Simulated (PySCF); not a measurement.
# Solver options tried on GaI

The same problem is solved with other solver options, one edit a run.

Computed with PySCF 2.14.0. Level: method and basis as typed in the scripts.

4 further runs of the same task are left out: 1 for a known fault of the program, 3 that didn't finish.

## 1. The starting structure

GaI: 2 atoms, charge 0, spin multiplicity 1.

Bond lengths: Ga1–I2 2.641 Å.

## 2. The run that the others are compared with

The input, input.py:

```python
from pyscf import gto, scf, mcscf

mol = gto.M(
    atom='Ga 0 0 0; I 0 0 2.641',
    basis='lanl2dz',
    ecp={'Ga': 'lanl2dz', 'I': 'lanl2dz'},
    charge=0,
    spin=0,
    verbose=4,
)
mf = scf.RHF(mol)
mf.kernel()
mc = mcscf.CASCI(mf, 2, 2)
mc.kernel()
mc.analyze()
mf.dip_moment()
print('orbital energies (hartree):', mf.mo_energy[..., max(0, mol.nelec[1]-3):mol.nelec[0]+3].round(4))
```

Run with:

```console
OMP_NUM_THREADS=1 python input.py
```

The log of this run is left out.

In short: E(SCF) = -13.189362 Eh, 8 cycles, E(CAS) − E(SCF) = -0.00119 Eh, μ = 4.15 D (of the SCF density).

The bond length is a typed value, not an optimised one.

## 3. Level shift 0.5 hartree

Run 1 changes level shift: none → 0.5 hartree.

Changes to input.py since step 2:

```diff
@@ -11,2 +11,3 @@
 mf = scf.RHF(mol)
+mf.level_shift = 0.5
 mf.kernel()
```

Run with:

```console
OMP_NUM_THREADS=1 python input.py
```

The log of the run:

```text
PySCF version 2.14.0

[INPUT] verbose = 4
[INPUT] num. atoms = 2
[INPUT] num. electrons = 10
[INPUT] charge = 0
[INPUT] spin (= nelec alpha-beta = 2S) = 0
[INPUT] symmetry False subgroup None
[INPUT] Mole.unit = angstrom
[INPUT] Symbol           X                Y                Z      unit          X                Y                Z       unit  Magmom
[INPUT]  1 Ga     0.000000000000   0.000000000000   0.000000000000 AA    0.000000000000   0.000000000000   0.000000000000 Bohr   0.0
[INPUT]  2 I      0.000000000000   0.000000000000   2.641000000000 AA    0.000000000000   0.000000000000   4.990766694976 Bohr   0.0

nuclear repulsion = 4.20777032537675
number of shells = 8
number of NR pGTOs = 24
number of NR cGTOs = 16
basis = lanl2dz
ecp = {'Ga': 'lanl2dz', 'I': 'lanl2dz'}

******** <class 'pyscf.scf.hf.RHF'> ********
method = RHF
initial guess = minao
damping factor = 0
level_shift factor = 0.5
DIIS = <class 'pyscf.scf.diis.CDIIS'>
diis_start_cycle = 1
diis_space = 8
diis_damp = 0
SCF conv_tol = 1e-09
SCF conv_tol_grad = None
SCF max_cycles = 50
direct_scf = True
direct_scf_tol = 1e-13
Set gradient conv threshold to 3.16228e-05
Initial guess from minao.
init E= 0.213151972443391
  HOMO = 0.103671187772309  LUMO = 0.550813877848838  gap/eV = 12.16737
cycle= 1 E= -12.9605404429179  delta_E= -13.2  |g|= 1.11  |ddm|= 3.77
  HOMO = -0.195893144798534  LUMO = 0.485719851816893  gap/eV = 18.54763
cycle= 2 E= -13.1586741205472  delta_E= -0.198  |g|= 0.204  |ddm|= 0.804
  HOMO = -0.306535507696378  LUMO = 0.496022600286989  gap/eV = 21.83872
cycle= 3 E= -13.182070638454  delta_E= -0.0234  |g|= 0.0791  |ddm|= 0.268
  HOMO = -0.327326800806831  LUMO = 0.505946178853303  gap/eV = 22.67451
cycle= 4 E= -13.1868181627046  delta_E= -0.00475  |g|= 0.0431  |ddm|= 0.121
  HOMO = -0.327398053203562  LUMO = 0.510949788069831  gap/eV = 22.81261
cycle= 5 E= -13.1885186211399  delta_E= -0.0017  |g|= 0.0248  |ddm|= 0.088
  HOMO = -0.328201392513819  LUMO = 0.5108690989666  gap/eV = 22.83227
cycle= 6 E= -13.1890909718606  delta_E= -0.000572  |g|= 0.0142  |ddm|= 0.052
  HOMO = -0.328082068272584  LUMO = 0.511132954670336  gap/eV = 22.83620
cycle= 7 E= -13.1892726226154  delta_E= -0.000182  |g|= 0.00817  |ddm|= 0.0272
  HOMO = -0.328247038404943  LUMO = 0.511077000432603  gap/eV = 22.83917
cycle= 8 E= -13.1893327230259  delta_E= -6.01e-05  |g|= 0.00469  |ddm|= 0.0146
  HOMO = -0.32824106981921  LUMO = 0.511111043882326  gap/eV = 22.83993
cycle= 9 E= -13.1893521933241  delta_E= -1.95e-05  |g|= 0.00271  |ddm|= 0.0074
  HOMO = -0.328255863640591  LUMO = 0.511120337379953  gap/eV = 22.84059
cycle= 10 E= -13.1893586963346  delta_E= -6.5e-06  |g|= 0.00156  |ddm|= 0.0041
  HOMO = -0.328250142254137  LUMO = 0.511121057080977  gap/eV = 22.84045
cycle= 11 E= -13.1893608146515  delta_E= -2.12e-06  |g|= 0.000899  |ddm|= 0.00224
  HOMO = -0.328247914539007  LUMO = 0.511122632834634  gap/eV = 22.84044
cycle= 12 E= -13.1893615140605  delta_E= -6.99e-07  |g|= 0.000515  |ddm|= 0.00126
  HOMO = -0.328244859327111  LUMO = 0.511124228871859  gap/eV = 22.84040
cycle= 13 E= -13.1893617403399  delta_E= -2.26e-07  |g|= 0.000295  |ddm|= 0.000698
  HOMO = -0.328244137200889  LUMO = 0.511125260278874  gap/eV = 22.84040
cycle= 14 E= -13.1893618145225  delta_E= -7.42e-08  |g|= 0.000169  |ddm|= 0.000394
  HOMO = -0.328244131234372  LUMO = 0.511125307037585  gap/eV = 22.84041
cycle= 15 E= -13.1893618388296  delta_E= -2.43e-08  |g|= 9.68e-05  |ddm|= 0.000223
  HOMO = -0.328244095065653  LUMO = 0.511125341206814  gap/eV = 22.84041
cycle= 16 E= -13.1893618468139  delta_E= -7.98e-09  |g|= 5.54e-05  |ddm|= 0.000126
  HOMO = -0.328244084818613  LUMO = 0.511125353622935  gap/eV = 22.84041
cycle= 17 E= -13.1893618494374  delta_E= -2.62e-09  |g|= 3.17e-05  |ddm|= 7.17e-05
  HOMO = -0.328244098577556  LUMO = 0.511125349994033  gap/eV = 22.84041
cycle= 18 E= -13.1893618502993  delta_E= -8.62e-10  |g|= 1.81e-05  |ddm|= 4.07e-05
  HOMO = -0.328243263767189  LUMO = 0.0111233210761937  gap/eV = 9.23464
Extra cycle  E= -13.1893618506842  delta_E= -3.85e-10  |g|= 6.79e-06  |ddm|= 4.93e-05
converged SCF energy = -13.1893618506842

******** <class 'pyscf.mcscf.casci.CASCI'> ********
CAS (1e+1e, 2o), ncore = 4, nvir = 10
natorb = False
canonicalization = True
sorting_mo_energy = False
******** <class 'pyscf.fci.direct_spin1.FCISolver'> ********
max. cycles = 200
conv_tol = 1e-08
davidson only = False
linear dependence = 1e-12
level shift = 0.001
max iter space = 12
nroots = 1
pspace_size = 400
spin = None
Density matrix diagonal elements [1.99350668 0.00649332]
CASCI converged
CASCI E = -13.1905538963254  E(CI) = -0.941006727302542  S^2 = 0.0000000
Natural occ [1.99350668 0.00649332]
Natural orbital (expansion on meta-Lowdin AOs) in CAS space
               #1        #2
0 Ga 4s          0.41774   0.00000
0 Ga 5s          0.33592   0.00000
0 Ga 4px        -0.00000  -0.47873
0 Ga 4py        -0.00000   0.63824
0 Ga 4pz        -0.50254   0.00000
0 Ga 5px         0.00000  -0.33355
0 Ga 5py         0.00000   0.44469
0 Ga 5pz        -0.12002   0.00000
1 I 5s           0.05035  -0.00000
1 I 6s           0.06849  -0.00000
1 I 5px          0.00000   0.13012
1 I 5py         -0.00000  -0.17348
1 I 5pz          0.64150   0.00000
1 I 6px          0.00000   0.05171
1 I 6py         -0.00000  -0.06894
1 I 6pz          0.16419   0.00000
<mo_coeff-mcscf|mo_coeff-hf>  1      1        0.99999993
<mo_coeff-mcscf|mo_coeff-hf>  2      2        0.99999993
<mo_coeff-mcscf|mo_coeff-hf>  3      3        0.76955555
<mo_coeff-mcscf|mo_coeff-hf>  3      4       -0.63857988
<mo_coeff-mcscf|mo_coeff-hf>  4      3        0.63857988
<mo_coeff-mcscf|mo_coeff-hf>  4      4        0.76955555
<mo_coeff-mcscf|mo_coeff-hf>  5      5        1.00000000
<mo_coeff-mcscf|mo_coeff-hf>  6      6        1.00000000
<mo_coeff-mcscf|mo_coeff-hf>  7      7        0.99999999
<mo_coeff-mcscf|mo_coeff-hf>  8      8        0.99999998
<mo_coeff-mcscf|mo_coeff-hf>  9      9        0.99999999
<mo_coeff-mcscf|mo_coeff-hf>  10     10       0.97475777
<mo_coeff-mcscf|mo_coeff-hf>  11     11       0.97475777
<mo_coeff-mcscf|mo_coeff-hf>  12     12       0.94806910
<mo_coeff-mcscf|mo_coeff-hf>  13     13       0.94806910
<mo_coeff-mcscf|mo_coeff-hf>  14     14       1.00000000
<mo_coeff-mcscf|mo_coeff-hf>  15     15       1.00000000
<mo_coeff-mcscf|mo_coeff-hf>  16     16       1.00000000
** Largest CI components **
  [alpha occ-orbitals] [beta occ-orbitals]            CI coefficient
  [0]                  [0]                             0.998375349986
 ** Mulliken pop on meta-lowdin orthogonal AOs  **
 ** Mulliken pop  **
pop of  0 Ga 4s           1.28605
pop of  0 Ga 5s           0.61247
pop of  0 Ga 4px          0.08443
pop of  0 Ga 4py          0.08559
pop of  0 Ga 4pz          0.61497
pop of  0 Ga 5px          0.02755
pop of  0 Ga 5py          0.02811
pop of  0 Ga 5pz          0.05341
pop of  1 I 5s            1.65916
pop of  1 I 6s            0.24970
pop of  1 I 5px           1.63541
pop of  1 I 5py           1.63550
pop of  1 I 5pz           1.37411
pop of  1 I 6px           0.25494
pop of  1 I 6py           0.25496
pop of  1 I 6pz           0.14364
 ** Mulliken atomic charges  **
charge of    0Ga =      0.20742
charge of    1I =     -0.20742
Mulliken spin population analysis on meta-Lowdin AOs:
 ** Mulliken pop on meta-lowdin orthogonal AOs  **
 ** Mulliken pop  **
pop of  0 Ga 4s           0.00000
pop of  0 Ga 5s          -0.00000
pop of  0 Ga 4px         -0.00000
pop of  0 Ga 4py         -0.00000
pop of  0 Ga 4pz         -0.00000
pop of  0 Ga 5px          0.00000
pop of  0 Ga 5py          0.00000
pop of  0 Ga 5pz         -0.00000
pop of  1 I 5s           -0.00000
pop of  1 I 6s            0.00000
pop of  1 I 5px          -0.00000
pop of  1 I 5py          -0.00000
pop of  1 I 5pz          -0.00000
pop of  1 I 6px           0.00000
pop of  1 I 6py          -0.00000
pop of  1 I 6pz           0.00000
 ** Mulliken atomic charges  **
charge of    0Ga =      3.00000
charge of    1I =      7.00000
spop of 0 Ga 4s         0.00000
spop of 0 Ga 5s        -0.00000
spop of 0 Ga 4px       -0.00000
spop of 0 Ga 4py       -0.00000
spop of 0 Ga 4pz       -0.00000
spop of 0 Ga 5px        0.00000
spop of 0 Ga 5py        0.00000
spop of 0 Ga 5pz       -0.00000
spop of 1 I 5s         -0.00000
spop of 1 I 6s          0.00000
spop of 1 I 5px        -0.00000
spop of 1 I 5py        -0.00000
spop of 1 I 5pz        -0.00000
spop of 1 I 6px         0.00000
spop of 1 I 6py        -0.00000
spop of 1 I 6pz         0.00000
Mulliken atomic spins:
spin of  0Ga =      0.00000
spin of  1I =      0.00000
Dipole moment(X, Y, Z, Debye):  0.00000,  0.00000, -4.14936
orbital energies (hartree): [-0.3572 -0.3572 -0.3282  0.0111  0.0111  0.0875]
```

Wall time 1.1 s (1 thread of Intel Xeon Platinum 8259CL at 2.50GHz, shared host).

Result: E(SCF) = -13.189362 Eh (no change), 18 cycles, E(CAS) − E(SCF) = -0.00119 Eh, μ = 4.15 D (of the SCF density).

Natural occupations of the active orbitals: 1.99, 0.01. All lie within 0.1 of a whole number.

## 4. Damping 0.8

Run 2 changes damping: none → 0.8.

Changes to input.py since step 2:

```diff
@@ -11,2 +11,4 @@
 mf = scf.RHF(mol)
+mf.damp = 0.8
+mf.diis_start_cycle = 8
 mf.kernel()
```

Run with:

```console
OMP_NUM_THREADS=1 python input.py
```

The log of the run:

```text
[... 23 set-up lines left out, the same as in an earlier log ...]
damping factor = 0.8
level_shift factor = 0
[... 1 set-up line left out, the same as in an earlier log ...]
diis_start_cycle = 8
[... 9 set-up lines left out, the same as in an earlier log ...]
init E= 0.213151972443391
  HOMO = -0.0751665436908606  LUMO = 0.101218907352291  gap/eV = 4.79969
cycle= 1 E= -13.1587381747078  delta_E= -13.4  |g|= 0.463  |ddm|= 4.15
  HOMO = -0.126018794690821  LUMO = 0.0805002661883088  gap/eV = 5.61967
cycle= 2 E= -13.1705020353897  delta_E= -0.0118  |g|= 0.372  |ddm|= 0.0958
  HOMO = -0.16649182209999  LUMO = 0.0641171016399497  gap/eV = 6.27519
cycle= 3 E= -13.1776857493164  delta_E= -0.00718  |g|= 0.299  |ddm|= 0.0722
  HOMO = -0.198930268083083  LUMO = 0.0512965559559473  gap/eV = 6.80902
cycle= 4 E= -13.1820771874765  delta_E= -0.00439  |g|= 0.24  |ddm|= 0.0551
  HOMO = -0.224998342499396  LUMO = 0.041353422941309  gap/eV = 7.24780
cycle= 5 E= -13.1847746602953  delta_E= -0.0027  |g|= 0.193  |ddm|= 0.0425
  HOMO = -0.245949581509619  LUMO = 0.0337006042978952  gap/eV = 7.60967
cycle= 6 E= -13.1864441501641  delta_E= -0.00167  |g|= 0.156  |ddm|= 0.0331
  HOMO = -0.262768160853048  LUMO = 0.0278495503044476  gap/eV = 7.90811
cycle= 7 E= -13.1874869287896  delta_E= -0.00104  |g|= 0.125  |ddm|= 0.026
  HOMO = -0.330415290227371  LUMO = 0.00521938723469022  gap/eV = 9.13308
cycle= 8 E= -13.1892991143399  delta_E= -0.00181  |g|= 0.0103  |ddm|= 0.0986
  HOMO = -0.329372141077552  LUMO = 0.0107699644633945  gap/eV = 9.25574
cycle= 9 E= -13.1893549188872  delta_E= -5.58e-05  |g|= 0.00239  |ddm|= 0.0195
  HOMO = -0.328382335720209  LUMO = 0.0108820293405525  gap/eV = 9.23185
cycle= 10 E= -13.1893604710355  delta_E= -5.55e-06  |g|= 0.000871  |ddm|= 0.0058
  HOMO = -0.328282412902241  LUMO = 0.0111397241474902  gap/eV = 9.23615
cycle= 11 E= -13.1893616988654  delta_E= -1.23e-06  |g|= 0.000268  |ddm|= 0.00285
  HOMO = -0.328249377890724  LUMO = 0.011124741974042  gap/eV = 9.23484
cycle= 12 E= -13.1893618486443  delta_E= -1.5e-07  |g|= 3.32e-05  |ddm|= 0.00132
  HOMO = -0.328244805664348  LUMO = 0.0111246726442977  gap/eV = 9.23471
cycle= 13 E= -13.189361850717  delta_E= -2.07e-09  |g|= 2.18e-06  |ddm|= 0.000173
  HOMO = -0.328244066738425  LUMO = 0.0111254114806669  gap/eV = 9.23471
cycle= 14 E= -13.1893618507211  delta_E= -4.11e-12  |g|= 1.48e-07  |ddm|= 7.33e-06
  HOMO = -0.328244100795309  LUMO = 0.0111253580152716  gap/eV = 9.23471
Extra cycle  E= -13.1893618507212  delta_E= -2.13e-14  |g|= 4.12e-08  |ddm|= 4.56e-07
converged SCF energy = -13.1893618507212

******** <class 'pyscf.mcscf.casci.CASCI'> ********
CAS (1e+1e, 2o), ncore = 4, nvir = 10
natorb = False
canonicalization = True
sorting_mo_energy = False
******** <class 'pyscf.fci.direct_spin1.FCISolver'> ********
max. cycles = 200
conv_tol = 1e-08
davidson only = False
linear dependence = 1e-12
level shift = 0.001
max iter space = 12
nroots = 1
pspace_size = 400
spin = None
Density matrix diagonal elements [1.9935058 0.0064942]
CASCI converged
CASCI E = -13.1905540368068  E(CI) = -0.941006475904206  S^2 = 0.0000000
Natural occ [1.9935058 0.0064942]
Natural orbital (expansion on meta-Lowdin AOs) in CAS space
               #1        #2
0 Ga 4s          0.41776   0.00000
0 Ga 5s          0.33593  -0.00000
0 Ga 4px        -0.00000   0.65469
0 Ga 4py        -0.00000  -0.45598
0 Ga 4pz        -0.50253  -0.00000
0 Ga 5px        -0.00000   0.45616
0 Ga 5py         0.00000  -0.31770
0 Ga 5pz        -0.12003  -0.00000
1 I 5s           0.05034   0.00000
1 I 6s           0.06849   0.00000
1 I 5px          0.00000  -0.17795
1 I 5py          0.00000   0.12394
1 I 5pz          0.64148   0.00000
1 I 6px          0.00000  -0.07072
1 I 6py         -0.00000   0.04925
1 I 6pz          0.16418  -0.00000
<mo_coeff-mcscf|mo_coeff-hf>  1      1        0.99999993
<mo_coeff-mcscf|mo_coeff-hf>  2      2        0.99999993
<mo_coeff-mcscf|mo_coeff-hf>  3      3       -0.64770438
<mo_coeff-mcscf|mo_coeff-hf>  3      4        0.76189175
<mo_coeff-mcscf|mo_coeff-hf>  4      3        0.76189175
<mo_coeff-mcscf|mo_coeff-hf>  4      4        0.64770438
<mo_coeff-mcscf|mo_coeff-hf>  5      5        1.00000000
<mo_coeff-mcscf|mo_coeff-hf>  6      6        1.00000000
<mo_coeff-mcscf|mo_coeff-hf>  7      7        0.99999999
<mo_coeff-mcscf|mo_coeff-hf>  8      8        0.99999998
<mo_coeff-mcscf|mo_coeff-hf>  9      9        0.99999999
<mo_coeff-mcscf|mo_coeff-hf>  10     10       0.70465209
<mo_coeff-mcscf|mo_coeff-hf>  10     11       0.70955297
<mo_coeff-mcscf|mo_coeff-hf>  11     10       0.70955297
<mo_coeff-mcscf|mo_coeff-hf>  11     11      -0.70465209
<mo_coeff-mcscf|mo_coeff-hf>  12     12       0.78057084
<mo_coeff-mcscf|mo_coeff-hf>  12     13       0.62506731
<mo_coeff-mcscf|mo_coeff-hf>  13     12      -0.62506732
<mo_coeff-mcscf|mo_coeff-hf>  13     13       0.78057084
<mo_coeff-mcscf|mo_coeff-hf>  14     14       1.00000000
<mo_coeff-mcscf|mo_coeff-hf>  15     15       1.00000000
<mo_coeff-mcscf|mo_coeff-hf>  16     16       1.00000000
** Largest CI components **
  [alpha occ-orbitals] [beta occ-orbitals]            CI coefficient
  [0]                  [0]                             0.998375129205
 ** Mulliken pop on meta-lowdin orthogonal AOs  **
 ** Mulliken pop  **
pop of  0 Ga 4s           1.28605
pop of  0 Ga 5s           0.61247
pop of  0 Ga 4px          0.08573
pop of  0 Ga 4py          0.08429
pop of  0 Ga 4pz          0.61496
pop of  0 Ga 5px          0.02818
pop of  0 Ga 5py          0.02748
pop of  0 Ga 5pz          0.05341
pop of  1 I 5s            1.65916
pop of  1 I 6s            0.24970
pop of  1 I 5px           1.63551
pop of  1 I 5py           1.63540
pop of  1 I 5pz           1.37411
pop of  1 I 6px           0.25496
pop of  1 I 6py           0.25494
pop of  1 I 6pz           0.14364
 ** Mulliken atomic charges  **
charge of    0Ga =      0.20742
charge of    1I =     -0.20742
Mulliken spin population analysis on meta-Lowdin AOs:
 ** Mulliken pop on meta-lowdin orthogonal AOs  **
 ** Mulliken pop  **
pop of  0 Ga 4s          -0.00000
pop of  0 Ga 5s           0.00000
pop of  0 Ga 4px          0.00000
pop of  0 Ga 4py          0.00000
pop of  0 Ga 4pz          0.00000
pop of  0 Ga 5px         -0.00000
pop of  0 Ga 5py         -0.00000
pop of  0 Ga 5pz          0.00000
pop of  1 I 5s           -0.00000
pop of  1 I 6s            0.00000
pop of  1 I 5px           0.00000
pop of  1 I 5py           0.00000
pop of  1 I 5pz           0.00000
pop of  1 I 6px          -0.00000
pop of  1 I 6py           0.00000
pop of  1 I 6pz          -0.00000
 ** Mulliken atomic charges  **
charge of    0Ga =      3.00000
charge of    1I =      7.00000
spop of 0 Ga 4s        -0.00000
spop of 0 Ga 5s         0.00000
spop of 0 Ga 4px        0.00000
spop of 0 Ga 4py        0.00000
spop of 0 Ga 4pz        0.00000
spop of 0 Ga 5px       -0.00000
spop of 0 Ga 5py       -0.00000
spop of 0 Ga 5pz        0.00000
spop of 1 I 5s         -0.00000
spop of 1 I 6s          0.00000
spop of 1 I 5px         0.00000
spop of 1 I 5py         0.00000
spop of 1 I 5pz         0.00000
spop of 1 I 6px        -0.00000
spop of 1 I 6py         0.00000
spop of 1 I 6pz        -0.00000
Mulliken atomic spins:
spin of  0Ga =      0.00000
spin of  1I =      0.00000
Dipole moment(X, Y, Z, Debye):  0.00000, -0.00000, -4.14939
orbital energies (hartree): [-0.3572 -0.3572 -0.3282  0.0111  0.0111  0.0875]
```

It took 1.2 s on 1 thread of Intel Xeon Platinum 8259CL at 2.50GHz, shared host.

Outcome: E(SCF) = -13.189362 Eh (no change), 14 cycles, E(CAS) − E(SCF) = -0.00119 Eh, μ = 4.15 D (of the SCF density).

The script also starts DIIS later, which adds to the count of cycles.

Natural occupations of the active orbitals: 1.99, 0.01. All lie within 0.1 of a whole number.

(Continued in part 2 of 3.)
